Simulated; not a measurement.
# One shape, several levels: InH3Cl− ([InClH3]-)

Aim: a comparison of 6 runs (UHF/STO-3G, CAM-B3LYP/STO-3G, wB97X/STO-3G, UMP2/STO-3G, CCSDT/STO-3G, UCCSD(T)/STO-3G) of InH3Cl− ([InClH3]-). 

Program for the calculation: unnamed code.

6 further runs of the same task are left out: 6 that didn't finish.

**1. The structure to begin with**

InH3Cl−: 5 atoms, total charge -1, spin state singlet. As SMILES, `[H][In-]([H])([H])[Cl]`. The Cl2–In1 distance was set to 4.679 Å, away from the relaxed value. At this shape a bond of the SMILES string is far longer than usual.

Bond lengths: In1–H3 1.697 Å, In1–H4 1.696 Å, In1–H5 1.697 Å. Angles: H3–In1–H4 111.9°, H3–In1–H5 112.2°, H4–In1–H5 112.2°.

**2. A single-point energy at UHF/STO-3G (run 1)**

in.yaml reads:

```yaml
crystal:
  periodic: [false, false, false]
  atoms:
    - {symbol: In, position_ang: [-0.017100, 0.021590, -2.515076]}
    - {symbol: Cl, position_ang: [0.012800, -0.020350, 2.163640]}
    - {symbol: H, position_ang: [1.605840, 0.034350, -3.010306]}
    - {symbol: H, position_ang: [-0.833040, 1.431960, -2.985316]}
    - {symbol: H, position_ang: [-0.828300, -1.383670, -3.010436]}
basis:
  gaussian:
    orbitals: STO-3G
hamiltonian:
  xc: hf
accuracy: high
total_charge: -1
magnetization:
  spin_polarized: true
```

Run with:

```sh
$ dft run in.yaml --threads 1 --pin off --max-ram 2610MiB --events-out events.jsonl --progress --plain --runs-dir runs
```

What it wrote:

```text
Warning: RAYON_NUM_THREADS=1 ignored (pool sized by the plan → 1); use --threads N
Functional definition: HF
  name "HF"
  exchange = exact_x
  correlation = 0
671 factors; integrals over basis functions are off by at most 3.8e-8 eV
mean field evaluation 1: about -167051.9444 eV, gradient 5.7e0 eV
mean field evaluation 2: about -167051.9383 eV, gradient 5.6e0 eV
mean field evaluation 4: about -167052.3842 eV, gradient 1.6e-1 eV
mean field evaluation 8: about -167052.3845 eV, gradient 1.0e-3 eV
mean field -167052.38451641 eV, -6139.0618988050 hartree, gradient 1.3e-8 eV, S^2 0.000000; 0 other end points of the search recorded, 0 dependent functions left out
reference -167052.38451641 eV, -6139.0618988050 hartree; 35, 35 occupied and 4, 4 virtual orbitals, 671 factors
Total energy: -167052.38451641 eV, -6139.0618988050 hartree
```

Wall time 0.72 s (1 thread of Arm Neoverse V1, shared host); peak memory 0.12 GiB.

**3. A single-point energy at CAM-B3LYP/STO-3G (run 2)**

input.yaml reads:

```yaml
crystal:
  periodic: [false, false, false]
  atoms:
    - {symbol: In, position_ang: [-0.017100, 0.021590, -2.515076]}
    - {symbol: Cl, position_ang: [0.012800, -0.020350, 2.163640]}
    - {symbol: H, position_ang: [1.605840, 0.034350, -3.010306]}
    - {symbol: H, position_ang: [-0.833040, 1.431960, -2.985316]}
    - {symbol: H, position_ang: [-0.828300, -1.383670, -3.010436]}
basis:
  gaussian: {orbitals: STO-3G}
accuracy: high
hamiltonian: {xc: {name: CAM-B3LYP}}
total_charge: -1
```

Run with:

```sh
$ dft run input.yaml --threads 1 --pin off --max-ram 2610MiB --events-out events.jsonl --progress --plain --runs-dir runs
```

What it wrote:

```text
Warning: RAYON_NUM_THREADS=1 ignored (pool sized by the plan → 1); use --threads N
Functional definition: CAM-B3LYP
  name "CAM-B3LYP"
  parameter alpha = 0.19
  parameter beta = 0.46
  parameter omega = 0.33/bohr
  parameter ac = 0.81
  exchange = (1 - alpha - beta)*b88_x + beta*b88_x_sr(omega) + alpha*exact_x + beta*exact_x_lr(omega)
  correlation = (1 - ac)*vwn5_c + ac*lyp_c
671 factors; integrals over basis functions are off by at most 3.8e-8 eV
171 factors; integrals over basis functions are off by at most 1.8e-9 eV
mean field evaluation 1: about -167128.6752 eV, gradient 9.8e0 eV
mean field evaluation 2: about -167129.2151 eV, gradient 2.9e0 eV
mean field evaluation 4: about -167129.2848 eV, gradient 1.0e-1 eV
mean field evaluation 8: about -167129.2358 eV, gradient 2.3e-3 eV
mean field evaluation 16: about -167129.2358 eV, gradient 2.3e-6 eV
mean field -167129.23576290 eV, -6141.8861300218 hartree, gradient 1.5e-8 eV, S^2 0.000000; 2 other end points of the search recorded, 0 dependent functions left out
reference -167129.23577978 eV, -6141.8861306422 hartree; 35, 35 occupied and 4, 4 virtual orbitals, 671 factors
Total energy: -167129.23577978 eV, -6141.8861306422 hartree
```

Wall time 3 s (1 thread of Arm Neoverse V1, shared host); peak memory 0.14 GiB.

Runs 3 to 5 aren't shown in full; the table further down has their settings and results.

**4. A single-point energy at UCCSD(T)/STO-3G (run 6)**

molecule.yaml reads:

```yaml
crystal:
  periodic: [false, false, false]
  atoms:
    - symbol: In
      position_ang: [-0.017100, 0.021590, -2.515076]
    - symbol: Cl
      position_ang: [0.012800, -0.020350, 2.163640]
    - symbol: H
      position_ang: [1.605840, 0.034350, -3.010306]
    - symbol: H
      position_ang: [-0.833040, 1.431960, -2.985316]
    - symbol: H
      position_ang: [-0.828300, -1.383670, -3.010436]
basis:
  gaussian: {orbitals: STO-3G}
total_charge: -1
magnetization: {spin_polarized: true}
correlation: {method: ccsd_t, frozen_orbitals: {Cl: 5, H: 0, In: 18}}
accuracy: high
scf: {omitted_lower_state_checks: [cluster_reference, increment]}
```

Run with:

```sh
$ dft run molecule.yaml --threads 1 --pin off --max-ram 2610MiB --events-out events.jsonl --progress --plain --runs-dir runs
```

What it wrote:

```text
Warning: RAYON_NUM_THREADS=1 ignored (pool sized by the plan → 1); use --threads N
Functional definition: HF
  name "HF"
  exchange = exact_x
  correlation = 0
these checks for a lower state are left out or cut short: cluster_reference, increment
671 factors; integrals over basis functions are off by at most 3.8e-8 eV
mean field evaluation 1: about -167051.9444 eV, gradient 5.7e0 eV
mean field evaluation 2: about -167051.9383 eV, gradient 5.6e0 eV
mean field evaluation 4: about -167052.3842 eV, gradient 1.6e-1 eV
mean field evaluation 8: about -167052.3845 eV, gradient 1.0e-3 eV
mean field -167052.38451641 eV, -6139.0618988050 hartree, gradient 1.3e-8 eV, S^2 0.000000; 0 other end points of the search recorded, 0 dependent functions left out
23 core orbitals not correlated: weight in the atoms' cores, before any rotation towards them, 1.000 or more for the frozen orbitals, at most 0.000 for the correlated occupied ones
reference -167052.38451641 eV, -6139.0618988050 hartree; 12, 12 occupied and 4, 4 virtual orbitals, 671 factors
second order -0.91269181 eV of doubles, -0.00000000 eV of singles
cycle   1  -1.20331414 eV  change   -2.9e-1 eV  update   5.1e-2
cycle   2  -1.37553851 eV  change   -1.7e-1 eV  update   2.1e-2
cycle   3  -1.37962514 eV  change   -4.1e-3 eV  update   6.4e-3
cycle   4  -1.37848114 eV  change    1.1e-3 eV  update   2.3e-3
cycle   5  -1.37847229 eV  change    8.9e-6 eV  update   7.9e-4
cycle   6  -1.37860965 eV  change   -1.4e-4 eV  update   3.2e-4
cycle   7  -1.37860401 eV  change    5.6e-6 eV  update   6.6e-5
cycle   8  -1.37859148 eV  change    1.3e-5 eV  update   2.7e-5
cycle   9  -1.37859234 eV  change   -8.6e-7 eV  update   1.1e-5
cycle  10  -1.37859349 eV  change   -1.2e-6 eV  update   2.9e-6
cycle  11  -1.37859397 eV  change   -4.7e-7 eV  update   1.1e-6
cycle  12  -1.37859406 eV  change   -9.3e-8 eV  update   4.8e-7
cycle  13  -1.37859386 eV  change    1.9e-7 eV  update   1.5e-7
cycle  14  -1.37859383 eV  change    3.4e-8 eV  update   5.9e-8
cycle  15  -1.37859382 eV  change    1.3e-8 eV  update   3.3e-8
cycle  16  -1.37859380 eV  change    1.4e-8 eV  update   1.4e-8
cycle  17  -1.37859351 eV  change    2.9e-7 eV  update   9.3e-8
cycle  18  -1.37859340 eV  change    1.0e-7 eV  update   3.4e-8
cycle  19  -1.37859337 eV  change    3.4e-8 eV  update   1.1e-8
cycle  20  -1.37859337 eV  change   7.6e-10 eV  update   4.0e-9
cycle  21  -1.37859337 eV  change  -1.9e-10 eV  update   1.6e-9
perturbative correction -0.01132697 eV, -0.0004162586 hartree
Total energy: -167053.77443676 eV, -6139.1129774355 hartree
Checks for a lower state left out: cluster_reference, increment
```

Run time: 1 s. Hardware: 1 thread of Arm Neoverse V1, shared host; peak memory 0.12 GiB.

**5. The series**

```
run             level  frozen core orbitals   energy (Eh)  wall time
  1        UHF/STO-3G                     –  -6139.061899     0.72 s
  2  CAM-B3LYP/STO-3G                     –  -6141.886131        3 s
  3      wB97X/STO-3G                     –  -6141.889190      9.6 s
  4       UMP2/STO-3G                    23  -6139.095440     0.72 s
  5      CCSDT/STO-3G                    23  -6139.113177      1.1 s
  6   UCCSD(T)/STO-3G                    23  -6139.112977        1 s
```

**6. Results**

```
                                           quantity           value
                                run 6: total energy  -6139.11298 Eh
run 6: correlation energy (23 core orbitals frozen)       -51.1 mEh
                              run 6: (T) correction       -0.42 mEh
                               run 6: T1 diagnostic           0.005
```

What this shows: Below the UHF energy at the same shape and in the same basis (STO-3G): UMP2 -33.5 mEh; CCSDT -51.3 mEh; UCCSD(T) -51.1 mEh. Totals of different functionals can't be ranked against each other. In runs 1, 2, 3, 4, 5, 6 the basis is minimal, so the values are rough. In runs 1, 2, 3, 4, 5, 6 relativity is left out where basis or elements ask for it. All runs together took 16 s, the longest 9.6 s.
